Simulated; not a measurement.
# 128-atom supercell of zincblende BP

Aim: the perfect cell at several levels of theory (PBEsol, HSE06 and r²SCAN), as the reference that defects and stacks are counted from.

Program: an electronic-structure code, PAW, plane waves. These are calculated values, not measurements.

## (1) Starting point

128 atoms (64 B, 64 P); a = 12.785 Å, b = 12.785 Å, c = 12.785 Å, α = 60.00°, β = 60.00°, γ = 60.00°.

Steps to follow: (2) PBEsol single point at the single k point (¼, ¼, ¼), on 7 threads of Arm Neoverse-V2; (3) HSE06 single point at the single k point (¼, ¼, ¼), on 7 threads of Arm Neoverse-V2; (4) r²SCAN single point at the single k point (¼, ¼, ¼), on 7 threads of Arm Neoverse-V2.

## (2) Single point with PBEsol

in.yaml

```yaml
crystal:
  lattice:
    - [0.000000, 9.040378, 9.040378]
    - [9.040378, 0.000000, 9.040378]
    - [9.040378, 9.040378, 0.000000]
  atoms:
    - { symbol: B, position: [0.000000, 0.000000, 0.000000] }
    - { symbol: B, position: [0.500000, 0.000000, 0.000000] }
    - { symbol: B, position: [0.000000, 0.500000, 0.000000] }
    - { symbol: B, position: [0.000000, 0.000000, 0.500000] }
    - { symbol: B, position: [0.250000, 0.250000, 0.250000] }
    - { symbol: B, position: [0.500000, 0.500000, 0.000000] }
    - { symbol: B, position: [0.500000, 0.000000, 0.500000] }
    - { symbol: B, position: [0.750000, 0.250000, 0.250000] }
    - { symbol: B, position: [0.000000, 0.500000, 0.500000] }
    - { symbol: B, position: [0.250000, 0.750000, 0.250000] }
    - { symbol: B, position: [0.250000, 0.250000, 0.750000] }
    - { symbol: B, position: [0.500000, 0.500000, 0.500000] }
    - { symbol: B, position: [0.750000, 0.750000, 0.250000] }
    - { symbol: B, position: [0.750000, 0.250000, 0.750000] }
    - { symbol: B, position: [0.250000, 0.750000, 0.750000] }
    - { symbol: B, position: [0.750000, 0.750000, 0.750000] }
    - { symbol: B, position: [0.000000, 0.000000, 0.250000] }
    - { symbol: B, position: [0.250000, 0.250000, 0.000000] }
    - { symbol: B, position: [0.500000, 0.000000, 0.250000] }
    - { symbol: B, position: [0.750000, 0.250000, 0.000000] }
    - { symbol: B, position: [0.000000, 0.500000, 0.250000] }
    - { symbol: B, position: [0.250000, 0.750000, 0.000000] }
    - { symbol: B, position: [0.000000, 0.000000, 0.750000] }
    - { symbol: B, position: [0.250000, 0.250000, 0.500000] }
    - { symbol: B, position: [0.500000, 0.500000, 0.250000] }
    - { symbol: B, position: [0.750000, 0.750000, 0.000000] }
    - { symbol: B, position: [0.500000, 0.000000, 0.750000] }
    - { symbol: B, position: [0.750000, 0.250000, 0.500000] }
    - { symbol: B, position: [0.000000, 0.500000, 0.750000] }
    - { symbol: B, position: [0.250000, 0.750000, 0.500000] }
    - { symbol: B, position: [0.500000, 0.500000, 0.750000] }
    - { symbol: B, position: [0.750000, 0.750000, 0.500000] }
    - { symbol: B, position: [0.000000, 0.250000, 0.000000] }
    - { symbol: B, position: [0.250000, 0.000000, 0.250000] }
    - { symbol: B, position: [0.500000, 0.250000, 0.000000] }
    - { symbol: B, position: [0.750000, 0.000000, 0.250000] }
    - { symbol: B, position: [0.000000, 0.750000, 0.000000] }
    - { symbol: B, position: [0.000000, 0.250000, 0.500000] }
    - { symbol: B, position: [0.250000, 0.500000, 0.250000] }
    - { symbol: B, position: [0.500000, 0.750000, 0.000000] }
    - { symbol: B, position: [0.250000, 0.000000, 0.750000] }
    - { symbol: B, position: [0.500000, 0.250000, 0.500000] }
    - { symbol: B, position: [0.750000, 0.500000, 0.250000] }
    - { symbol: B, position: [0.750000, 0.000000, 0.750000] }
    - { symbol: B, position: [0.000000, 0.750000, 0.500000] }
    - { symbol: B, position: [0.250000, 0.500000, 0.750000] }
    - { symbol: B, position: [0.500000, 0.750000, 0.500000] }
    - { symbol: B, position: [0.750000, 0.500000, 0.750000] }
    - { symbol: B, position: [0.250000, 0.000000, 0.000000] }
    - { symbol: B, position: [0.750000, 0.000000, 0.000000] }
    - { symbol: B, position: [0.000000, 0.250000, 0.250000] }
    - { symbol: B, position: [0.250000, 0.500000, 0.000000] }
    - { symbol: B, position: [0.250000, 0.000000, 0.500000] }
    - { symbol: B, position: [0.500000, 0.250000, 0.250000] }
    - { symbol: B, position: [0.750000, 0.500000, 0.000000] }
    - { symbol: B, position: [0.750000, 0.000000, 0.500000] }
    - { symbol: B, position: [0.000000, 0.750000, 0.250000] }
    - { symbol: B, position: [0.000000, 0.250000, 0.750000] }
    - { symbol: B, position: [0.250000, 0.500000, 0.500000] }
    - { symbol: B, position: [0.500000, 0.750000, 0.250000] }
    - { symbol: B, position: [0.500000, 0.250000, 0.750000] }
    - { symbol: B, position: [0.750000, 0.500000, 0.500000] }
    - { symbol: B, position: [0.000000, 0.750000, 0.750000] }
    - { symbol: B, position: [0.500000, 0.750000, 0.750000] }
    - { symbol: P, position: [0.062500, 0.062500, 0.062500] }
    - { symbol: P, position: [0.562500, 0.062500, 0.062500] }
    - { symbol: P, position: [0.062500, 0.562500, 0.062500] }
    - { symbol: P, position: [0.062500, 0.062500, 0.562500] }
    - { symbol: P, position: [0.312500, 0.312500, 0.312500] }
    - { symbol: P, position: [0.562500, 0.562500, 0.062500] }
    - { symbol: P, position: [0.562500, 0.062500, 0.562500] }
    - { symbol: P, position: [0.812500, 0.312500, 0.312500] }
    - { symbol: P, position: [0.062500, 0.562500, 0.562500] }
    - { symbol: P, position: [0.312500, 0.812500, 0.312500] }
    - { symbol: P, position: [0.312500, 0.312500, 0.812500] }
    - { symbol: P, position: [0.562500, 0.562500, 0.562500] }
    - { symbol: P, position: [0.812500, 0.812500, 0.312500] }
    - { symbol: P, position: [0.812500, 0.312500, 0.812500] }
    - { symbol: P, position: [0.312500, 0.812500, 0.812500] }
    - { symbol: P, position: [0.812500, 0.812500, 0.812500] }
    - { symbol: P, position: [0.062500, 0.062500, 0.312500] }
    - { symbol: P, position: [0.312500, 0.312500, 0.062500] }
    - { symbol: P, position: [0.562500, 0.062500, 0.312500] }
    - { symbol: P, position: [0.812500, 0.312500, 0.062500] }
    - { symbol: P, position: [0.062500, 0.562500, 0.312500] }
    - { symbol: P, position: [0.312500, 0.812500, 0.062500] }
    - { symbol: P, position: [0.062500, 0.062500, 0.812500] }
    - { symbol: P, position: [0.312500, 0.312500, 0.562500] }
    - { symbol: P, position: [0.562500, 0.562500, 0.312500] }
    - { symbol: P, position: [0.812500, 0.812500, 0.062500] }
    - { symbol: P, position: [0.562500, 0.062500, 0.812500] }
    - { symbol: P, position: [0.812500, 0.312500, 0.562500] }
    - { symbol: P, position: [0.062500, 0.562500, 0.812500] }
    - { symbol: P, position: [0.312500, 0.812500, 0.562500] }
    - { symbol: P, position: [0.562500, 0.562500, 0.812500] }
    - { symbol: P, position: [0.812500, 0.812500, 0.562500] }
    - { symbol: P, position: [0.062500, 0.312500, 0.062500] }
    - { symbol: P, position: [0.312500, 0.062500, 0.312500] }
    - { symbol: P, position: [0.562500, 0.312500, 0.062500] }
    - { symbol: P, position: [0.812500, 0.062500, 0.312500] }
    - { symbol: P, position: [0.062500, 0.812500, 0.062500] }
    - { symbol: P, position: [0.062500, 0.312500, 0.562500] }
    - { symbol: P, position: [0.312500, 0.562500, 0.312500] }
    - { symbol: P, position: [0.562500, 0.812500, 0.062500] }
    - { symbol: P, position: [0.312500, 0.062500, 0.812500] }
    - { symbol: P, position: [0.562500, 0.312500, 0.562500] }
    - { symbol: P, position: [0.812500, 0.562500, 0.312500] }
    - { symbol: P, position: [0.812500, 0.062500, 0.812500] }
    - { symbol: P, position: [0.062500, 0.812500, 0.562500] }
    - { symbol: P, position: [0.312500, 0.562500, 0.812500] }
    - { symbol: P, position: [0.562500, 0.812500, 0.562500] }
    - { symbol: P, position: [0.812500, 0.562500, 0.812500] }
    - { symbol: P, position: [0.312500, 0.062500, 0.062500] }
    - { symbol: P, position: [0.812500, 0.062500, 0.062500] }
    - { symbol: P, position: [0.062500, 0.312500, 0.312500] }
    - { symbol: P, position: [0.312500, 0.562500, 0.062500] }
    - { symbol: P, position: [0.312500, 0.062500, 0.562500] }
    - { symbol: P, position: [0.562500, 0.312500, 0.312500] }
    - { symbol: P, position: [0.812500, 0.562500, 0.062500] }
    - { symbol: P, position: [0.812500, 0.062500, 0.562500] }
    - { symbol: P, position: [0.062500, 0.812500, 0.312500] }
    - { symbol: P, position: [0.062500, 0.312500, 0.812500] }
    - { symbol: P, position: [0.312500, 0.562500, 0.562500] }
    - { symbol: P, position: [0.562500, 0.812500, 0.312500] }
    - { symbol: P, position: [0.562500, 0.312500, 0.812500] }
    - { symbol: P, position: [0.812500, 0.562500, 0.562500] }
    - { symbol: P, position: [0.062500, 0.812500, 0.812500] }
    - { symbol: P, position: [0.562500, 0.812500, 0.812500] }
  symmetry: { detect: false }
kpoints:
  mp_grid: { grid: [1, 1, 1], shift: [0.25, 0.25, 0.25] }
hamiltonian:
  xc: pbesol
scf:
  occupations: { method: fermi_dirac, width: 0.01 }
output:
  forces: true
  eigenvalues: true
  stress: true
  populations: true
  eigenstates: { kpoints: [[0.25, 0.25, 0.25]], e_range: [-6.0, 6.0], localisation: true }
```

Command:

```console
> dft run in.yaml --threads 7 --pin off --max-ram 13300MiB --runs-dir r --events-out ev --progress --plain
```

The log of this run was not kept. Its report gave:

```tsv
item	value
plane waves	28811
k points	1
bands	384
electrons	512
SCF iterations	6
free energy (eV)	-57184.1432
E at zero smearing (eV)	-57184.1432
Fermi energy (eV)	9.996
largest force (eV/Å)	0.054 on atom 5
pressure (GPa)	0.54
```

Wall time 63 s (7 threads of Arm Neoverse-V2, shared host); peak memory 4.6 GiB.

At the single k point (¼, ¼, ¼) the filled levels end at 9.276 eV and the empty ones begin at 10.720 eV, a spacing of 1.44 eV.

Frontier states and how far they spread:

```tsv
level (eV)	spin	filling	atoms sharing it	main element	its share	largest atom
0.00	both	2.00	126.7	B	0.55	–
0.00	both	2.00	126.7	B	0.55	–
1.44	both	0.00	122.7	P	0.54	–
1.44	both	0.00	123.6	P	0.54	–
1.44	both	0.00	124.0	P	0.54	–
1.89	both	0.00	127.6	P	0.53	–
1.89	both	0.00	127.6	P	0.53	–
1.89	both	0.00	127.6	P	0.53	–
```

## (3) Single point with HSE06

Edit in.yaml of step 2 so:

```diff
@@ -138,3 +138,3 @@
 hamiltonian:
-  xc: pbesol
+  xc: hse06
 scf:
@@ -144,3 +144,2 @@
   eigenvalues: true
-  stress: true
   populations: true
```

Command:

```console
> dft run in.yaml --threads 7 --pin off --max-ram 13300MiB --runs-dir r --events-out ev --progress --plain
```

Only the run's report was kept, not its log:

```tsv
item	value
plane waves	28811
k points	1
bands	384
electrons	512
SCF iterations	15
outer exchange loops	2
free energy (eV)	-58435.4380
E at zero smearing (eV)	-58435.4380
Fermi energy (eV)	10.037
largest force (eV/Å)	0.056 on atom 89
```

Wall time 11 min (7 threads of Arm Neoverse-V2, shared host); peak memory 9.6 GiB.

At the single k point (¼, ¼, ¼) the filled levels end at 8.862 eV and the empty ones begin at 11.215 eV, a spacing of 2.35 eV.

Frontier states and how far they spread:

```tsv
level (eV)	spin	filling	atoms sharing it	main element	its share	largest atom
0.00	both	2.00	127.1	B	0.54	–
0.00	both	2.00	127.1	B	0.54	–
2.35	both	0.00	123.4	P	0.55	–
2.35	both	0.00	123.5	P	0.55	–
2.35	both	0.00	124.3	P	0.55	–
2.81	both	0.00	127.4	P	0.53	–
2.81	both	0.00	127.4	P	0.53	–
2.81	both	0.00	127.4	P	0.53	–
```

## (4) Single point with r²SCAN

Edit in.yaml of step 3 so:

```diff
@@ -138,3 +138,3 @@
 hamiltonian:
-  xc: hse06
+  xc: r2scan
 scf:
```

Command:

```console
> dft run in.yaml --threads 7 --pin off --max-ram 13300MiB --runs-dir r --events-out ev --progress --plain
```

From the report of the run (the log itself wasn't saved):

```tsv
item	value
plane waves	37461
k points	1
bands	384
electrons	512
SCF iterations	8
free energy (eV)	-58662.4308
E at zero smearing (eV)	-58662.4308
Fermi energy (eV)	10.149
largest force (eV/Å)	0.052 on atom 1
```

Run time: 2.1 min. Hardware: 7 threads of Arm Neoverse-V2, shared host; peak memory 7.7 GiB.

At the single k point (¼, ¼, ¼) the filled levels end at 9.275 eV and the empty ones begin at 11.028 eV, a spacing of 1.75 eV.

Frontier states and how far they spread:

```tsv
level (eV)	spin	filling	atoms sharing it	main element	its share	largest atom
0.00	both	2.00	127.0	B	0.55	–
0.00	both	2.00	127.0	B	0.55	–
1.75	both	0.00	122.8	P	0.55	–
1.75	both	0.00	123.6	P	0.55	–
1.75	both	0.00	123.7	P	0.55	–
2.19	both	0.00	127.4	P	0.53	–
2.19	both	0.00	127.4	P	0.53	–
2.19	both	0.00	127.4	P	0.53	–
```

## (5) Outcome

```
 level                     time  top filled to lowest empty (eV)  energy (eV/atom)  pressure (GPa)
PBEsol     63 s (7 CPU threads)                             1.44         -446.7511            0.54
 HSE06   11 min (7 CPU threads)                             2.35         -456.5269               -
r²SCAN  2.1 min (7 CPU threads)                             1.75         -458.3002               -
```

**In words.** At the same k points, PBEsol gives a spacing 0.91 eV smaller and r²SCAN gives a spacing 0.60 eV smaller than the 2.35 eV of HSE06. The HSE06 single point took about 10 times as long as the PBEsol one on the same kind of device. With one k point the spacing samples only the states that fold onto it, so it can exceed the gap over the zone.
